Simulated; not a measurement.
**Se3O: one candidate structure**

Aim: relax Se3O from this start, Cu3Au (L1_2) type (Pm-3m, No. 221), and see where it ends.

Method: DFT PBE, scalar-relativistic, plane waves, PAW.

5 further runs of the same task are left out: 5 set aside as unsound or not needed.

## 1. Starting point

The structure is cubic, space group Pm-3m (No. 221). Conventional cell: a = 4.379 Å, b = 4.379 Å, c = 4.379 Å, α = 90.00°, β = 90.00°, γ = 90.00°. Around Se (site symmetry 4/mmm) lie 8 Se at 3.10 Å and 4 O at 3.10 Å. Around O (site symmetry m-3m) lie 12 Se at 3.10 Å.

Coordinates:

```
Se O
1.0
     4.37909    0.00000    0.00000
     0.00000    4.37909    0.00000
     0.00000    0.00000    4.37909
Se O
3 1
Direct
  0.00000 0.50000 0.50000
  0.50000 0.00000 0.50000
  0.50000 0.50000 0.00000
  0.00000 0.00000 0.00000
```

This is candidate A: Cu3Au (L1_2) type (Pm-3m, No. 221).

## 2. A first look at the start (candidate A)

Input file input.yaml:

```yaml
crystal:
  lattice:
    - [4.3790941434, 0.0, 0.0]
    - [0.0, 4.3790941434, 0.0]
    - [0.0, 0.0, 4.3790941434]
  atoms:
    - { symbol: Se, position: [0.0, 0.5, 0.5] }
    - { symbol: Se, position: [0.5, 0.0, 0.5] }
    - { symbol: Se, position: [0.5, 0.5, 0.0] }
    - { symbol: O, position: [0.0, 0.0, 0.0] }
basis:
  ecutwfc: 420
kpoints:
  mp_grid: { grid: [4, 4, 4] }
hamiltonian:
  xc: pbe
scf:
  occupations: { method: gaussian, width: 0.1 }
  lower_state_search: "off"
output:
  forces: true
  stress: true
  eigenvalues: true
```

The run is started by

```sh
> dft run input.yaml --threads 1 --pin off --max-ram 2560MiB --backend cpu --events-out ev --progress --plain --runs-dir out
```

What it wrote (excerpt; [...] marks lines left out):

```text
Warning: RAYON_NUM_THREADS=1 ignored (pool sized by the plan → 1); use --threads N
[...]
Pseudopotentials: kind: paw
Pseudopotential: Se, paw, valence charge 16, recommended cutoff 420 eV (normal), Se.paw
Pseudopotential: O, paw, valence charge 6, recommended cutoff 420 eV (normal), O.paw
Functional definition: PBE
[...]
Crystal: 4 atoms, lattice volume = 83.976 Å³
Basis set: ecut = 420 eV, 1647 PW (Γ), exchange–correlation on 60×60×60 points (8 copies of the dense FFT grid, shifted against one another)
Bands: 33, of which v1, the nominal top of the filled ones, is band 27 counted from 1 (26 counted from 0)
Symmetry: 48 space group operations
Space group: Pm-3m (ITA 221), of the structure as read, at distance tolerance 4.4e-5 Å
k-points: 10 of 64
[...]
SCF iter   1: F=—  HF=-16967.844806 eV  |F-HF|=—  |Δ(HF+E_count)|=         —  Δρ=3.03e-3  dr2=1.22e-2  ethr=1.77e-3  ⟨swp⟩=6.7  Hψ=1267  notcnv=0
[...]
SCF iter   7: F=-16967.844495 eV  HF=-16967.844495 eV  |F-HF|=7.33e-9  |Δ(HF+E_count)|=   3.43e-8  Δρ=3.31e-6  dr2=1.82e-8  ethr=1.85e-10  ⟨swp⟩=6.6  Hψ=1169  notcnv=0
[...]
SCF converged after 7 iterations
Free energy (F): -16967.844495 eV
[...]
E sigma→0 (E₀):  -16967.817681 eV
Entropy (-TS):   -0.053627 eV (-13.407 meV/atom)
Fermi energy:    7.036803 eV
[...]
--- Forces (eV/Å), atoms counted from 1 ---
  atom   1  Se     0.00000000     0.00000000     0.00000000
  atom   2  Se     0.00000000    -0.00000000     0.00000000
  atom   3  Se     0.00000000    -0.00000000     0.00000000
  atom   4  O     -0.00000000     0.00000000    -0.00000000
[...]
--- Stress (GPa, compression-positive) ---
      -10.945444       0.000000       0.000000
       -0.000000     -10.945444      -0.000000
       -0.000000      -0.000000     -10.945444
  P = ⅓ Tr σ = -10.9454 GPa (-109.454 kbar)
--- Band table (eV; the first three rows and the last of 10) ---
[...]
```

It took 0.83 s on 1 thread of Intel Xeon 6975P-C (Granite Rapids), shared host; peak memory 0.34 GiB.

Read-out: pressure -10.9 GPa, largest force 0.00 eV/Å, gap on this mesh none (metal). Stress or forces are large, so a loose relaxation on a coarse mesh comes first.

## 3. Coarse relaxation (candidate A)

Input file input.yaml:

```yaml
crystal:
  lattice:
    - [4.3790941434, 0.0, 0.0]
    - [0.0, 4.3790941434, 0.0]
    - [0.0, 0.0, 4.3790941434]
  atoms:
    - { symbol: Se, position: [0.0, 0.5, 0.5], spin: 0.13 }
    - { symbol: Se, position: [0.5, 0.0, 0.5], spin: 0.13 }
    - { symbol: Se, position: [0.5, 0.5, 0.0], spin: 0.13 }
    - { symbol: O, position: [0.0, 0.0, 0.0], spin: 1.51 }
basis:
  ecutwfc: 420
kpoints:
  mp_grid: { grid: [4, 4, 4] }
hamiltonian:
  xc: pbe
scf:
  occupations: { method: gaussian, width: 0.1 }
  lower_state_search: "off"
output:
  forces: true
  stress: true
  eigenvalues: true
  populations: true
magnetization:
  spin_polarized: true
relax:
  adjacent_minimum: "off"
  f_tol: 0.04
  max_steps: 70
  cell: { stress_tol: 0.4 }
```

The run is started by

```sh
> dft run input.yaml --threads 1 --pin off --max-ram 2560MiB --backend cpu --events-out ev --progress --plain --runs-dir out
```

What it wrote:

```text
Warning: RAYON_NUM_THREADS=1 ignored (pool sized by the plan → 1); use --threads N
Engine: dft, x86_64-unknown-linux-gnu
[... 4 set-up lines as earlier in the session ...]
  parameter kappa = 0.804
  parameter beta = 0.06672455060314922
  exchange = pbe_x(kappa = kappa, mu = beta*pi^2/3)
  correlation = pbe_c(beta = beta)
Crystal: 4 atoms, lattice volume = 83.976 Å³
Basis set: ecut = 420 eV, 1647 PW (Γ), exchange–correlation on 60×60×60 points (8 copies of the dense FFT grid, shifted against one another)
Bands: 34, of which v1, the nominal top of the filled ones, is band 27 counted from 1 (26 counted from 0)
[... 2 set-up lines as earlier in the session ...]
Magnetic group: BNS 221.92 (UNI 1594), of the structure as read, at distance tolerance 4.4e-5 Å
k-points: 10 of 64
Non-local potential: Se, projectors of the file, l = 0: 2, l = 1: 2, l = 2: 3, l = 3: 1
Non-local potential: O, projectors of the file, l = 0: 2, l = 1: 2, l = 2: 1
PAW form: soft (Blöchl's): semilocal exchange-correlation on the pseudo side does not see the compensation charge
PAW one-centre angular grid: Se, 590 points (default); XC on 64 Gauss nodes
PAW one-centre angular grid: O, 110 points (default); XC on 64 Gauss nodes
Starting moments: Σ|m| = 1.9 μB on 4 of 4 sites
Initial wavefunctions: pseudopotential atomic-orbital guess
Functional: x = pbe(κ = 0.804, μ = 0.2195149727645171), c = pbe(β = 0.06672455060314922)
SCF iter   1: F=—  HF=-16968.321156 eV  |F-HF|=—  |Δ(HF+E_count)|=         —  Δρ=3.85e-2 (↑9.43e-3 ↓3.85e-2)  dr2=2.17e0  dr2_m=2.18e-1  M=2.131 μB ∫|m|=2.145 μB  β_m=0.30  ethr=3.10e-3  ⟨swp⟩=6.8  Hψ=2623  notcnv=0
preconditioner: auto → Kerker (q_TF=auto, 2.535 Å⁻¹)  [metal: Δε(μ)=0.035 eV  Ē_g=10.388 eV  σ=0.100 eV  W_gap=0.19  n_scr=26 (ndim 8)  ℏωp=19.9 eV  f_vac=0.000  D(μ)=4.45/eV (n_scr^D=32)]
spin=Collinear: Kerker preconditioning applied to the charge; magnetization (m = ρ↑ − ρ↓) channel mixes plain (no charge-response kernel on spin).
SCF iter   2: F=—  HF=-16968.260325 eV  |F-HF|=—  |Δ(HF+E_count)|=   6.08e-2  Δρ=2.74e-2 (↑7.45e-3 ↓2.74e-2)  dr2=9.97e-1  dr2_m=1.29e-1  M=1.398 μB ∫|m|=1.464 μB  β_m=0.30  ethr=3.10e-3  ⟨swp⟩=2.0  Hψ=972  notcnv=0  defer=39
SCF iter   3: F=—  HF=-16968.207137 eV  |F-HF|=—  |Δ(HF+E_count)|=   5.32e-2  Δρ=1.20e-2 (↑4.06e-3 ↓1.20e-2)  dr2=1.47e-1  dr2_m=2.48e-2  M=1.557 μB ∫|m|=1.611 μB  β_m=0.30  ethr=1.85e-3  ⟨swp⟩=1.6  Hψ=731  notcnv=0  defer=40
SCF iter   4: F=—  HF=-16968.316090 eV  |F-HF|=—  |Δ(HF+E_count)|=   1.09e-1  Δρ=3.35e-2 (↑9.09e-3 ↓3.35e-2)  dr2=1.99e0  dr2_m=1.60e-1  M=2.139 μB ∫|m|=2.160 μB  β_m=1.00  ethr=2.72e-4  ⟨swp⟩=2.0  Hψ=1056  notcnv=0  defer=40
SCF iter   5: F=—  HF=-16968.159392 eV  |F-HF|=—  |Δ(HF+E_count)|=   1.57e-1  Δρ=1.09e-2 (↑1.09e-2 ↓5.62e-3)  dr2=3.94e-1  dr2_m=6.81e-3  M=2.014 μB ∫|m|=2.055 μB  β_m=0.30  ethr=2.72e-4  ⟨swp⟩=2.0  Hψ=946  notcnv=0  defer=41
SCF iter   6: F=—  HF=-16968.170586 eV  |F-HF|=—  |Δ(HF+E_count)|=   1.12e-2  Δρ=9.39e-3 (↑9.39e-3 ↓2.53e-3)  dr2=2.01e-1  dr2_m=1.09e-2  M=1.957 μB ∫|m|=2.004 μB  β_m=0.30  ethr=2.72e-4  ⟨swp⟩=1.0  Hψ=709  notcnv=0  defer=41
Mixer restart at iter 6: flushing history
spin-set hold released at iteration 6 (site moments contracting): the magnetisation degrees of freedom join the quasi-Newton model from the next iteration; the mixer history was flushed
SCF iter   7: F=—  HF=-16968.187212 eV  |F-HF|=—  |Δ(HF+E_count)|=   1.66e-2  Δρ=1.80e-2 (↑5.50e-3 ↓1.80e-2)  dr2=2.07e-1  dr2_m=1.00e-1  M=1.623 μB ∫|m|=1.702 μB  β_m=0.21  ethr=2.72e-4  ⟨swp⟩=2.0  Hψ=801  notcnv=0  defer=41
SCF iter   8: F=—  HF=-16968.181619 eV  |F-HF|=—  |Δ(HF+E_count)|=   5.59e-3  Δρ=1.00e-2 (↑5.54e-3 ↓1.00e-2)  dr2=2.40e-2  dr2_m=4.60e-2  M=1.728 μB ∫|m|=1.794 μB  β_m=0.09  ethr=2.72e-4  ⟨swp⟩=1.2  Hψ=748  notcnv=0  defer=40
SCF iter   9: F=—  HF=-16968.185356 eV  |F-HF|=—  |Δ(HF+E_count)|=   3.74e-3  Δρ=5.41e-3 (↑5.41e-3 ↓5.11e-3)  dr2=8.21e-4  dr2_m=2.12e-2  M=1.789 μB ∫|m|=1.847 μB  β_m=0.29  ethr=4.44e-5  ⟨swp⟩=1.4  Hψ=695  notcnv=0  defer=40
SCF iter  10: F=—  HF=-16968.200104 eV  |F-HF|=—  |Δ(HF+E_count)|=   1.47e-2  Δρ=2.41e-3 (↑2.41e-3 ↓2.27e-3)  dr2=6.60e-5  dr2_m=4.19e-3  M=1.764 μB ∫|m|=1.822 μB  β_m=0.73  ethr=1.52e-6  ⟨swp⟩=2.0  Hψ=913  notcnv=0  defer=40
SCF iter  11: F=—  HF=-16968.203206 eV  |F-HF|=—  |Δ(HF+E_count)|=   3.10e-3  Δρ=6.30e-4 (↑1.19e-4 ↓6.30e-4)  dr2=8.05e-4  dr2_m=6.52e-5  M=1.743 μB ∫|m|=1.799 μB  β_m=0.73  ethr=1.22e-7  ⟨swp⟩=2.9  Hψ=1185  notcnv=0  defer=39
SCF iter  12: F=—  HF=-16968.203166 eV  |F-HF|=—  |Δ(HF+E_count)|=   4.03e-5  Δρ=1.17e-4 (↑3.80e-5 ↓1.17e-4)  dr2=3.30e-5  dr2_m=2.13e-6  M=1.752 μB ∫|m|=1.808 μB  β_m=0.83  ethr=1.22e-7  ⟨swp⟩=1.8  Hψ=718  notcnv=0  defer=39
SCF iter  13: F=—  HF=-16968.203171 eV  |F-HF|=—  |Δ(HF+E_count)|=   5.38e-6  Δρ=1.44e-5 (↑1.22e-5 ↓1.44e-5)  dr2=2.53e-7  dr2_m=8.57e-8  M=1.756 μB ∫|m|=1.811 μB  β_m=0.77  ethr=6.10e-8  ⟨swp⟩=1.2  Hψ=644  notcnv=0  defer=39
SCF iter  14: F=—  HF=-16968.203171 eV  |F-HF|=—  |Δ(HF+E_count)|=   1.33e-7  Δρ=1.86e-5 (↑8.23e-6 ↓1.86e-5)  dr2=6.07e-7  dr2_m=8.30e-8  M=1.757 μB ∫|m|=1.812 μB  β_m=0.88  ethr=1.85e-10  ⟨swp⟩=8.2  Hψ=3002  notcnv=0
SCF iter  15: F=-16968.203171 eV  HF=-16968.203171 eV  |F-HF|=4.29e-9  |Δ(HF+E_count)|=   1.26e-8  Δρ=2.75e-6 (↑2.75e-6 ↓2.73e-6)  dr2=8.61e-9  dr2_m=4.24e-9  M=1.757 μB ∫|m|=1.812 μB  ethr=1.85e-10  ⟨swp⟩=2.2  Hψ=2037  notcnv=0
SCF 1 converged in 15 iterations: F = -16968.203171 eV  dr2 = 8.61e-9
relax step   1: F+E_penalty+E_count = -16968.20317118 eV  Δ(F+E_penalty+E_count) = +0.000e0 eV  max|allowed force component| = 2.999e-30 eV/Å  Δτ_max = 0.0000 Å  P = -9.214 GPa  Ω = 83.976 Å³  (15 SCF iters, dr2 threshold 1.00e-7 eV, accepted)
[... 22 lines left out ...]
relax step   2: F+E_penalty+E_count = -16968.70702862 eV  Δ(F+E_penalty+E_count) = -5.039e-1 eV  max|allowed force component| = 5.119e-30 eV/Å  Δτ_max = 0.0000 Å  P = -3.509 GPa  Ω = 72.283 Å³  energy of the carried Pulay correction = +1.253e-2 eV  (11 SCF iters, dr2 threshold 4.00e-7 eV, accepted)
[... 14 lines left out ...]
relax step   3: F+E_penalty+E_count = -16968.75461399 eV  Δ(F+E_penalty+E_count) = -4.759e-2 eV  max|allowed force component| = 4.891e-30 eV/Å  Δτ_max = 0.0000 Å  P = +1.779 GPa  Ω = 66.596 Å³  energy of the carried Pulay correction = +1.933e-2 eV  (8 SCF iters, dr2 threshold 4.00e-7 eV, accepted)
[... 13 lines left out ...]
relax step   4: F+E_penalty+E_count = -16968.76080097 eV  Δ(F+E_penalty+E_count) = -6.187e-3 eV  max|allowed force component| = 2.918e-30 eV/Å  Δτ_max = 0.0000 Å  P = -0.183 GPa  Ω = 68.313 Å³  energy of the carried Pulay correction = +1.722e-2 eV  (7 SCF iters, dr2 threshold 4.00e-7 eV, accepted)
[... 11 lines left out ...]
relax step   5: F+E_penalty+E_count = -16968.75372049 eV  Δ(F+E_penalty+E_count) = +7.080e-3 eV  max|allowed force component| = 2.202e-30 eV/Å  Δτ_max = 0.0000 Å  P = -0.354 GPa  Ω = 68.313 Å³  stress off target by 3.54e-1 GPa  SCF on the basis re-selected at this cell (its energy is not comparable with the rows above)  (6 SCF iters)
basis re-selected at this cell: Δ(F+E_penalty+E_count) = +7.080e-3 eV, ΔP = -0.171 GPa vs the last step (what re-selecting the basis moved, of the pressure what is left beyond the Pulay correction that the steps carried, after the strain that the cell walked since its last selection, with what the two solves' SCF thresholds leave and, on support functions, any second-order correction that the steps lacked; it is no measure of the basis error at this ecutwfc). This SCF's stress stands 3.54e-1 GPa from its target on what of the cell is left free (relax.cell.stress_tol is 4.00e-1 GPa) and its largest allowed force component is 2.20e-30 eV/Å (relax.f_tol is 4.00e-2 eV/Å): within both
SCF converged after 6 iterations
Magnetization: 1.5503 μB (27.7751 up, 26.2249 down)
Absolute magnetization: 1.5559 μB (∫|ρ↑−ρ↓|, with the PAW one-centre terms)
Spin contamination: 0.0527 ħ² per cell (⟨S²⟩ above its minimum at these occupations)
Per-site moments (μB) at R_I (Å): [(0.14540739125793387, 1.1923657534473406), (0.14540739125793387, 1.1923657534473406), (0.1454073912579339, 1.1923657534473406), (1.0297103016713538, 1.1923657534473406)]
Free energy (F): -16968.753720 eV
Harris-Foulkes:  -16968.753720 eV  (|F-HF|=1.81e-9)
Internal energy: -16968.732795 eV  (E = F + TS)
E sigma→0 (E₀):  -16968.743258 eV
Entropy (-TS):   -0.020926 eV (-5.231 meV/atom)
Fermi energy:    10.437393 eV
--- Per-component energies (eV) ---
  E_band       = -1053.299591
  E_kinetic    = 517.737534
  E_local      = -6516.735358  (includes V_loc(G=0)·N_el)
  E_nonlocal   = -1731.380382
  E_hartree    = 3222.874835
  E_xc         = -381.768750
  E_vxc        = -382.628325  (∫ρ·V_xc dr)
  E_paw        = -5894.876092  (= ΣΔE_a)
  E_vpaw       = 613.957247  (= ΣTr[D̂ρ^β])
  E_aug_tail   = 0.000311  (compensation charges beyond the density's cutoff)
  E_ewald      = -6184.584892
  E_smearing   = -0.020926  (= −TS)
  E_closure    = -0.000000  (closes the sum)
  Σ components = -16968.753720   (vs F -16968.753720, Δ=0.00e0)
--- Forces (eV/Å), atoms counted from 1 ---
  atom   1  Se    -0.00000000     0.00000000     0.00000000
  atom   2  Se    -0.00000000     0.00000000    -0.00000000
  atom   3  Se    -0.00000000     0.00000000     0.00000000
  atom   4  O      0.00000000     0.00000000     0.00000000
  max |Σ_I F_I| component: 5.78e-30 eV/Å
--- Stress (GPa, compression-positive) ---
       -0.353800       0.000000      -0.000000
        0.000000      -0.353800       0.000000
       -0.000000       0.000000      -0.353800
  P = ⅓ Tr σ = -0.3538 GPa (-3.538 kbar)
--- Band table (eV; the first three rows and the last of 20) ---
  k-point 0 ↑: bands = ["-38.2353", "-38.2331", "-38.2331", "-38.2331", "-38.2203", "-38.2203", "-38.2044", "-38.2044", "-38.2044", "-38.2042", "-38.2042", "-38.1965", "-38.1965", "-38.1965", "-38.1895", "-7.4204", "-4.9064", "-0.8931", "-0.8931", "4.5240", "4.5240", "4.5240", "8.6103", "8.6103", "8.6103", "10.2038", "10.2038", "10.2038", "13.3227", "13.3227", "13.3227", "14.4235", "17.7138", "17.7138"]
[... 3 lines left out ...]
--- Relaxed structure (4 steps of the walk, 4 accepted, 1 SCFs on fresh bases) ---
  F+E_penalty+E_count = -16968.75372049 eV   max|allowed force component| = 2.202e-30 eV/Å   (the final SCF, on the basis selected at the relaxed cell)
  cell:  # Å, volume = 68.3127 Å³
    - [4.087902593538045, 1.1876567990387955e-33, 1.412348625883973e-33]
    - [2.2148194360453216e-33, 4.087902593538045, -1.2839532962581572e-34]
    - [3.851859888774471e-34, -1.2839532962581572e-34, 4.087902593538045]
  atoms:
    - { symbol: Se, position: [-2.5196931782229524e-36, 0.49999999999999994, 0.49999999999999994] }
    - { symbol: Se, position: [0.49999999999999994, 3.2068822267649696e-36, 0.49999999999999994] }
    - { symbol: Se, position: [0.49999999999999994, 0.49999999999999994, -1.0536898745102806e-35] }
    - { symbol: O, position: [3.5046641478325557e-35, -9.620646680306428e-36, -1.3743780971875016e-36] }
--- Löwdin populations: 4 sites ---
  site symbol       q [e]    m [muB]
     0     Se     15.7318     0.1682
     1     Se     15.7318     0.1682
     2     Se     15.7318     0.1682
     3      O      6.5900     1.0572
  spilling = 0.003975 (of n_electrons = 54.000000)
```

Wall time 10 s (1 thread of Intel Xeon 6975P-C (Granite Rapids), shared host); peak memory 0.39 GiB.

Relaxation path:

```
step  energy from step 1 (eV/cell)  largest force component (eV/Å)  pressure (GPa)  volume (Å³)
   1                        0.0000                          0.0000           -9.21        83.98
   2                       -0.5039                          0.0000           -3.51        72.28
   3                       -0.5514                          0.0000            1.78        66.60
   4                       -0.5576                          0.0000           -0.18        68.31
   5                       -0.5505                          0.0000           -0.35        68.31
```

Step 1 is the start. Step 5 repeats the geometry before it on a plane-wave basis chosen anew for that cell, so its energy need not be comparable with the rows above.

|  | before | after | change |
| --- | --- | --- | --- |
| a (Å) | 4.379 | 4.088 | -6.6 % |
| b (Å) | 4.379 | 4.088 | -6.6 % |
| c (Å) | 4.379 | 4.088 | -6.6 % |
| volume (Å³/atom) | 20.99 | 17.08 | -18.7 % |
| shortest distance (Å) | 3.096 | 2.891 | -6.6 % |
| space group (0.01 Å) | Pm-3m | Pm-3m | same |

The run keeps the 48 symmetry operations of the start, so it could not have lowered the symmetry.

Per atom:

```csv
atom,moment in the atom's sphere (μB),Löwdin electrons
Se1,0.15,15.73
Se2,0.15,15.73
Se3,0.15,15.73
O4,1.03,6.59
```

The Löwdin counts miss 0.21 of the 54 electrons, which the atomic orbitals do not span, so they are no charges.

(Part 1 of 2 ends here.)
